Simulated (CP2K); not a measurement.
# C2H4ClPSi (SMILES C#C[SiH](P)Cl) at GFN1-xTB

Aim: the vertical singlet–triplet gap of C2H4ClPSi at GFN1-xTB, from 2 runs. 

The results are computed with CP2K 2026.2.

2 further runs of the same task are left out: 2 set aside as unsound or not needed.

## Step 1: Starting point

The species is C2H4ClPSi (9 atoms), meant as a singlet with charge 0. As SMILES, `C#C[SiH](P)Cl`. The coordinates come from a GFN2-xTB relaxation. This is one conformer, not always the lowest.

Bond lengths: C1–C2 1.203 Å, C2–Si3 1.854 Å, Si3–P4 2.252 Å, Si3–Cl5 2.026 Å, C1–H6 1.052 Å, Si3–H7 1.463 Å, P4–H8 1.384 Å, P4–H9 1.386 Å. Some angles: C1–C2–Si3 177.6°, C2–Si3–P4 113.3°, C2–Si3–Cl5 107.9°, P4–Si3–Cl5 107.9°, C2–C1–H6 179.5°, C2–Si3–H7 108.2°, P4–Si3–H7 109.6°, Cl5–Si3–H7 109.9°, Si3–P4–H8 94.2°, Si3–P4–H9 95.6°.

## Step 2: Energy and forces at GFN1-xTB

Contents of run.inp:

```
&GLOBAL
  PROJECT_NAME run
  RUN_TYPE ENERGY_FORCE
  PRINT_LEVEL MEDIUM
&END GLOBAL

&FORCE_EVAL
  METHOD QS
  &DFT
    CHARGE 0
    MULTIPLICITY 1
    &QS
      METHOD XTB
      EPS_DEFAULT 1.0E-10
      &XTB
        GFN_TYPE 1
        CHECK_ATOMIC_CHARGES F
      &END XTB
    &END QS
    &POISSON
      PERIODIC NONE
      POISSON_SOLVER ANALYTIC
    &END POISSON
    # SCF settings
    &SCF
      SCF_GUESS ATOMIC
      EPS_SCF 1.0E-07
      MAX_SCF 30
      &OT ON
        MINIMIZER DIIS
        PRECONDITIONER FULL_ALL
      &END OT
      &OUTER_SCF
        EPS_SCF 1.0E-07
        MAX_SCF 8
      &END OUTER_SCF
    &END SCF
    &PRINT
      &MOMENTS
        PERIODIC F
        REFERENCE COM
        MAX_MOMENT 1
      &END MOMENTS
      &MO_CUBES
        NLUMO 5
        NHOMO -1
        WRITE_CUBE F
      &END MO_CUBES
      &HIRSHFELD OFF
      &END HIRSHFELD
    &END PRINT
  &END DFT
  # atoms, cell and kinds
  &SUBSYS
    # box in angstrom
    &CELL
      ABC [angstrom] 19.4 19.5 21
      PERIODIC NONE
    &END CELL
    &COORD
      UNIT bohr
      C     -1.7849786     2.1180617     3.4954831
      C     -0.6254804     1.6306069     1.6026200
      Si     1.0785045     0.7579880    -1.3310097
      P      0.9965471    -3.4171729    -2.1491288
      Cl    -0.6102493     2.5631111    -4.2540759
      H     -2.7890468     2.5578955     5.1550217
      H      3.7002727     1.6029980    -1.0924507
      H      1.6059271    -4.1049009     0.3004854
      H     -1.5714585    -3.7086064    -1.7269451
    &END COORD
    &TOPOLOGY
      &CENTER_COORDINATES
      &END CENTER_COORDINATES
    &END TOPOLOGY
  &END SUBSYS
  # extra output
  &PRINT
    &FORCES ON
    &END FORCES
  &END PRINT
&END FORCE_EVAL
```

On the command line:

```console
OMP_NUM_THREADS=1 cp2k.psmp -i run.inp > run.out 2>&1
```

What it wrote, cut to the lines that bear on the results:

```text
CP2K| version string:                                       CP2K version 2026.2
[...]
 GLOBAL| Method name                                                        CP2K
[...]
 GLOBAL| Run type                                                   ENERGY_FORCE
[...]
                             - Atoms:                                          9
[...]
                             - Spherical basis functions:                     43
[...]
 Number of electrons:                                                         28
[...]
     1 OT DIIS     0.15E+00    0.0     0.01179000       -15.1372283088 -1.51E+01
[...]
     9 OT DIIS     0.15E+00    0.0     0.00000007       -15.1411913120 -1.34E-11
  *** SCF run converged in     9 steps ***
[...]
 TB_DIPOLE| Moment [Debye]          0.02527016      -0.80082543       0.55981481
 TB_DIPOLE| Derivative [a.u.]       0.00000000       0.00000000       0.00000000
[...]
 ENERGY| Total FORCE_EVAL ( QS ) energy [hartree]            -15.141191312044468
 FORCES| Atomic forces [hartree/bohr]
 FORCES|   Atom     x               y               z               |f|
 FORCES|      1 -6.22003075E-03  2.54316502E-03  1.05709265E-02   1.25260113E-02
 FORCES|      2  1.19636634E-02 -1.99348127E-03 -1.61652813E-02   2.02093921E-02
 FORCES|      3 -2.03481822E-03 -8.83442194E-03 -6.73568077E-03   1.12941087E-02
 FORCES|      4  4.24774874E-03  9.29019698E-03 -1.14616320E-03   1.02793394E-02
 FORCES|      5  2.94356011E-03  4.21622894E-04  3.28896938E-03   4.43391831E-03
 FORCES|      6 -3.50430137E-03  1.29194273E-03  5.37812333E-03   6.54778242E-03
 FORCES|      7 -4.36666945E-03  1.39642962E-03  5.29833459E-04   4.61503426E-03
 FORCES|      8  1.43611029E-03 -3.67892043E-03  3.86244012E-03   5.52406661E-03
 FORCES|      9 -4.46526270E-03 -4.36533600E-04  4.16832539E-04   4.50587194E-03
 FORCES| Sum    -3.72965547E-17  3.58328818E-17 -3.47757847E-16
 FORCES| Total atomic force                                       3.51582918E-16
[...]
```

It took 1.7 s on 1 thread of Intel Xeon Platinum 8259CL at 2.50GHz (Skylake/Cascade Lake), shared host; peak memory 0.2 GiB.

## Step 3: The triplet, same level

Contents of calc.inp:

```
&FORCE_EVAL
    METHOD QS
    &DFT
        MULTIPLICITY 3
        SPIN_POLARIZED T
        &QS
            METHOD XTB
            EPS_DEFAULT 1.0E-10
            &XTB
                GFN_TYPE 1
                CHECK_ATOMIC_CHARGES F
            &END XTB
        &END QS
        &POISSON
            PERIODIC NONE
            POISSON_SOLVER ANALYTIC
        &END POISSON
        &SCF
            SCF_GUESS ATOMIC
            EPS_SCF 1.0E-07
            MAX_SCF 40
            &OT
                MINIMIZER DIIS
                PRECONDITIONER FULL_ALL
            &END OT
            &OUTER_SCF
                EPS_SCF 1.0E-07
                MAX_SCF 5
            &END OUTER_SCF
        &END SCF
        &PRINT
            &MOMENTS
                PERIODIC F
                REFERENCE COM
                MAX_MOMENT 1
            &END MOMENTS
            &MO_CUBES
                NLUMO 1
                NHOMO -1
                WRITE_CUBE F
            &END MO_CUBES
            &HIRSHFELD OFF
            &END HIRSHFELD
        &END PRINT
    &END DFT
    &SUBSYS
        # box in angstrom
        &CELL
            ABC 19.4 19.5 21
            PERIODIC NONE
        &END CELL
        &COORD
            UNIT bohr
            C     -1.7849786     2.1180617     3.4954831
            C     -0.6254804     1.6306069     1.6026200
            Si     1.0785045     0.7579880    -1.3310097
            P      0.9965471    -3.4171729    -2.1491288
            Cl    -0.6102493     2.5631111    -4.2540759
            H     -2.7890468     2.5578955     5.1550217
            H      3.7002727     1.6029980    -1.0924507
            H      1.6059271    -4.1049009     0.3004854
            H     -1.5714585    -3.7086064    -1.7269451
        &END COORD
        &TOPOLOGY
            &CENTER_COORDINATES
            &END CENTER_COORDINATES
        &END TOPOLOGY
    &END SUBSYS
    &PRINT
        &FORCES ON
        &END FORCES
    &END PRINT
&END FORCE_EVAL

&GLOBAL
    PROJECT calc
    RUN_TYPE ENERGY_FORCE
    PRINT_LEVEL MEDIUM
&END GLOBAL
```

On the command line:

```console
OMP_NUM_THREADS=1 cp2k.psmp calc.inp > calc.out
```

What it wrote, cut to the lines that bear on the results:

```text
CP2K| version string:                                       CP2K version 2026.2
[...]
 GLOBAL| Method name                                                        CP2K
[...]
 GLOBAL| Run type                                                   ENERGY_FORCE
[...]
                             - Atoms:                                          9
[...]
                             - Spherical basis functions:                     43
[...]
 Number of electrons:                                                         15
[...]
     1 OT DIIS     0.15E+00    0.0     0.04248567       -14.8452418347 -1.48E+01
[...]
    16 OT DIIS     0.15E+00    0.0     0.00000010       -14.9629669519 -5.96E-12
  *** SCF run converged in    16 steps ***
[...]
 TB_DIPOLE| Moment [Debye]          0.72046355      -2.32538588      -0.76509128
 TB_DIPOLE| Derivative [a.u.]       0.00000000       0.00000000       0.00000000
[...]
 ENERGY| Total FORCE_EVAL ( QS ) energy [hartree]            -14.962966951903645
 FORCES| Atomic forces [hartree/bohr]
 FORCES|   Atom     x               y               z               |f|
 FORCES|      1 -5.52439218E-02  1.77414811E-02  8.81227493E-02   1.05509573E-01
 FORCES|      2  7.50686109E-02 -2.45031054E-02 -1.18136327E-01   1.42098171E-01
 FORCES|      3 -1.42302525E-02  3.66567865E-02  3.80598465E-02   5.47245100E-02
 FORCES|      4 -7.63403376E-04 -1.21632004E-02 -1.71830967E-02   2.10662062E-02
 FORCES|      5  1.13752972E-03 -6.11730222E-03 -3.07101082E-03   6.93876558E-03
 FORCES|      6 -2.36133028E-03  1.92410649E-03  4.89842242E-03   5.76824139E-03
 FORCES|      7 -3.23821378E-03 -4.37491061E-03 -1.90481940E-03   5.76664619E-03
 FORCES|      8  2.06461921E-03 -5.72661248E-03  1.00490856E-02   1.17490793E-02
 FORCES|      9 -2.43363810E-03 -3.43724301E-03 -8.34850082E-04   4.29350772E-03
 FORCES| Sum     4.29344060E-16  1.58727198E-16 -1.71737624E-16
 FORCES| Total atomic force                                       4.88901275E-16
[...]
```

It took 3.6 s on 1 thread of Intel Xeon Platinum 8259CL at 2.50GHz (Skylake/Cascade Lake), shared host; peak memory 0.2 GiB.

## Step 4: What came out

At GFN1-xTB:

```
                                          quantity          value
                             singlet: total energy   -15.14119 Eh
singlet: dipole moment (from atomic charges alone)         0.98 D
                              singlet: HOMO energy      -10.87 eV
                        singlet: dispersion energy  -11.11 kJ/mol
                 singlet: largest force on an atom     1.039 eV/Å
                             triplet: total energy   -14.96297 Eh
triplet: dipole moment (from atomic charges alone)         2.55 D
       triplet: HOMO energy (highest over α and β)       -6.21 eV
                        triplet: dispersion energy  -11.11 kJ/mol
                 triplet: largest force on an atom     7.307 eV/Å
  vertical energy of the triplet above the singlet       4.850 eV
```

What this shows: The method runs without spin polarisation, so open shells lack the exchange term that lowers high spin: such gaps come out too high and can have the wrong sign. The largest force (singlet) is 1.04 eV/Å: the shape isn't a stationary point for this species at this level. At this shape the triplet lies 4.85 eV (468 kJ/mol) above the singlet. The dipole (singlet) comes from point charges on the atoms alone, without atomic dipoles, so it is partial. The dipole (triplet) comes from point charges on the atoms alone, without atomic dipoles, so it is partial.
